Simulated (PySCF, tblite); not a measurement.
# CH3BF2: Lewis adducts, part 4 of 4

tblite 0.8.0 and PySCF 2.14.0. Atoms count from 0. Earlier steps stand in the parts before.

## 32. Single point (C₄H₁₂BF₂N): wB97X-D3(BJ)/ma-def2-SVP in dichloromethane

Geometry: PBE0-D3(BJ)/ma-def2-SVP.

Job settings and geometry (Å):

```
{"job": {"kind": "sp", "xc": "wB97X", "basis": "ma-def2-SVP", "d3": "d3bj", "grid": 2, "solvent": "dichloromethane"}, "charge": 0, "multiplicity": 1}
C     -0.739559     0.416320     0.338734
B      0.704205    -0.105182    -0.108033
F      0.870257    -1.484561     0.040380
F      1.762194     0.593425     0.480101
H     -0.822718     0.225808     1.420845
H     -1.574745    -0.119520    -0.138614
H     -0.891801     1.497758     0.198408
N      0.992203     0.125672    -1.769796
C      0.943586     1.561547    -2.088086
C     -0.009387    -0.607549    -2.559911
C      2.338828    -0.401164    -2.068992
H      1.201804     1.725743    -3.146331
H     -0.065660     1.944772    -1.896976
H      1.653951     2.092500    -1.443324
H      0.218847    -0.523606    -3.634353
H      0.000552    -1.661571    -2.257475
H     -1.004940    -0.190911    -2.366912
H      2.567258    -0.261370    -3.137187
H      2.369210    -1.466405    -1.813197
H      3.073810     0.130240    -1.453759
```

Log:

```text
final grid: 154704 points
cycle   1  E = -438.9424811458  dE = -1.501e-03  |g| = 1.772e-02  |ddm| = 5.043e-01
cycle   2  E = -438.9425941192  dE = -1.130e-04  |g| = 1.093e-02  |ddm| = 9.317e-02
cycle   3  E = -438.9426171536  dE = -2.303e-05  |g| = 3.784e-03  |ddm| = 2.071e-02
cycle   4  E = -438.9426221458  dE = -4.992e-06  |g| = 1.099e-03  |ddm| = 1.417e-02
cycle   5  E = -438.9426225569  dE = -4.111e-07  |g| = 2.771e-04  |ddm| = 4.463e-03
cycle   6  E = -438.9426225800  dE = -2.304e-08  |g| = 7.683e-05  |ddm| = 7.753e-04
cycle   7  E = -438.9426225819  dE = -1.879e-09  |g| = 3.257e-05  |ddm| = 3.108e-04
converged SCF energy = -438.9426225819
```

Run time: 14 s. Hardware: 1 thread of Arm Neoverse V2, shared host; peak memory 1.2 GiB.

## 33. Single point (C₃H₉N): wB97X-D3(BJ)/ma-def2-SVP in dichloromethane

Geometry: PBE0-D3(BJ)/ma-def2-SVP.

Job settings and geometry (Å):

```
{"job": {"kind": "sp", "xc": "wB97X", "basis": "ma-def2-SVP", "d3": "d3bj", "grid": 2, "solvent": "dichloromethane"}, "charge": 0, "multiplicity": 1}
N      0.126336    -0.100040     0.493987
C      0.216732     1.332759     0.384366
C     -1.225130    -0.579912     0.365270
C      1.040306    -0.779995    -0.386766
H     -0.078021     1.712323    -0.622029
H     -0.437515     1.812416     1.128521
H      1.248157     1.664407     0.579610
H     -1.664788    -0.380668    -0.640086
H     -1.260041    -1.666731     0.536949
H     -1.872003    -0.099577     1.115426
H      0.819623    -0.602555    -1.465460
H      1.001050    -1.865909    -0.210340
H      2.071508    -0.445176    -0.195867
```

Log:

```text
final grid: 92968 points
cycle   1  E = -174.4462447611  dE = -2.509e-04  |g| = 9.090e-03  |ddm| = 2.427e-01
cycle   2  E = -174.4462721174  dE = -2.736e-05  |g| = 6.774e-03  |ddm| = 5.225e-02
cycle   3  E = -174.4462835013  dE = -1.138e-05  |g| = 1.617e-03  |ddm| = 1.540e-02
cycle   4  E = -174.4462856534  dE = -2.152e-06  |g| = 6.028e-04  |ddm| = 1.237e-02
cycle   5  E = -174.4462859303  dE = -2.769e-07  |g| = 1.604e-04  |ddm| = 4.078e-03
cycle   6  E = -174.4462859457  dE = -1.534e-08  |g| = 4.370e-05  |ddm| = 4.705e-04
cycle   7  E = -174.4462859478  dE = -2.153e-09  |g| = 6.127e-06  |ddm| = 3.800e-04
converged SCF energy = -174.4462859478
```

Wall time 3 s (1 thread of Arm Neoverse V2, shared host); peak memory 0.73 GiB.

## 34. Lewis adducts: wB97X-D3(BJ)/ma-def2-SVP

This step combines the energies above: geometries from PBE0-D3(BJ)/ma-def2-SVP, zero-point and thermal terms from GFN2-xTB.

Job settings and geometry (Å):

```
{"job": {"kind": "la", "atoms": [1], "partners": ["H-", "F-", "Cl-", "NMe3"], "geom": {"xc": "PBE0", "basis": "ma-def2-SVP", "d3": "d3bj", "grid": 1}, "level": {"xc": "wB97X", "basis": "ma-def2-SVP", "d3": "d3bj", "solvents": ["dichloromethane"]}}, "charge": 0, "multiplicity": 1}
C     -0.683433    -0.150675     0.009090
B      0.838830     0.159082    -0.049017
F      1.764247    -0.789129    -0.058603
F      1.294573     1.404730    -0.074428
H     -1.075030     0.164168     0.991023
H     -0.904979    -1.216896    -0.127214
H     -1.228537     0.438592    -0.744030
```

Output (the driver's rows laid out field by field):

```text
Lewis adducts, wB97X-D3(BJ)/ma-def2-SVP // PBE0-D3(BJ)/ma-def2-SVP

row 1
  formula                 CH4BF2
  charge                  -1
  multiplicity            1
  smiles                  C[BH-](F)F
  kept                    yes
  pieces                  1
  point_group             Cs
  partner                 H-
  start_atom              1
  bound_to                1 B 1.259
  nearest                 1 B 1.259
  parent_bonds_kept       yes
  electronic              250.52
  enthalpy                236.06
  free_energy             202.83
  solution                dichloromethane 158.24
  partner_charge          -0.15

row 2
  formula                 CH3BF3
  charge                  -1
  multiplicity            1
  smiles                  C[B-](F)(F)F
  kept                    yes
  pieces                  1
  point_group             C3v
  partner                 F-
  start_atom              1
  bound_to                1 B 1.428
  nearest                 1 B 1.428
  parent_bonds_kept       yes
  electronic              293.09
  enthalpy                292.48
  free_energy             251.44
  solution                dichloromethane 171.69
  partner_charge          -0.469

row 3
  formula                 CH3BClF2
  charge                  -1
  multiplicity            1
  smiles                  C[B-](F)(F)Cl
  kept                    yes
  pieces                  1
  point_group             Cs
  partner                 Cl-
  start_atom              1
  bound_to                1 B 1.986
  nearest                 1 B 1.986
  parent_bonds_kept       yes
  electronic              115.76
  enthalpy                116.64
  free_energy             79.69
  solution                dichloromethane 45.57
  partner_charge          -0.442

row 4
  formula                 C4H12BF2N
  charge                  0
  multiplicity            1
  smiles                  C[B-](F)(F)[N+](C)(C)C
  kept                    yes
  pieces                  1
  point_group             Cs
  partner                 NMe3
  start_atom              1
  bound_to                1 B 1.702
  nearest                 1 B 1.702
  parent_bonds_kept       yes
  electronic              107.87
  enthalpy                98.61
  free_energy             42.04
  solution                dichloromethane 116.72
  partner_charge          0.447
```

It took 2.7 min on 1 thread of Arm Neoverse V2, shared host; peak memory 0.73 GiB.

Some single points behind these values are not shown above.

Energy given off on binding (kJ/mol, gas phase, 298 K for the thermal columns):

```
partner  nearest atom  electronic  enthalpy  free energy
     H-    B1, 1.26 Å       250.5     236.1        202.8
     F-    B1, 1.43 Å       293.1     292.5        251.4
    Cl-    B1, 1.99 Å       115.8     116.6         79.7
   NMe3    B1, 1.70 Å       107.9      98.6         42.0
```

Enthalpies in a continuum (kJ/mol, same sign): dichloromethane: H- 158.2, F- 171.7, Cl- 45.6, NMe3 116.7.

## 35. Summary of results

This closing draws on all 4 parts.

| quantity | value |
| --- | --- |
| strongest single infrared mode (GFN2-xTB) | 1278 cm⁻¹, 480 km/mol |
| zero-point energy (GFN2-xTB) | 28.1 kcal/mol |
| point group | C1 |
| rotational constants (main isotopes) | 9.91, 8.30, 4.65 GHz |
| binding enthalpy (−ΔH), H- (wB97X-D3(BJ)/ma-def2-SVP) | 236.1 kJ/mol |
| binding enthalpy (−ΔH), F- (wB97X-D3(BJ)/ma-def2-SVP) | 292.5 kJ/mol |
| binding enthalpy (−ΔH), Cl- (wB97X-D3(BJ)/ma-def2-SVP) | 116.6 kJ/mol |
| binding enthalpy (−ΔH), NMe3 (wB97X-D3(BJ)/ma-def2-SVP) | 98.6 kJ/mol |

What this shows: All 15 modes are real, so the xTB geometry is a minimum. The strongest single mode, at 1278 cm⁻¹, moves mainly B1. GFN2-xTB is a fitted tight-binding method: band positions and strengths are rough. Its intensities can rank the bands wrongly. The optimisation took 7 steps and gained 0.026 eV; among the close pairs (by a distance rule), C0–B1 changed most, from 1.570 to 1.555 Å (PBE0/ma-def2-SVP). At wB97X-D3(BJ)/ma-def2-SVP the binding enthalpy (−ΔH) runs from 98.6 kJ/mol (NMe3) to 292.5 kJ/mol (F-).
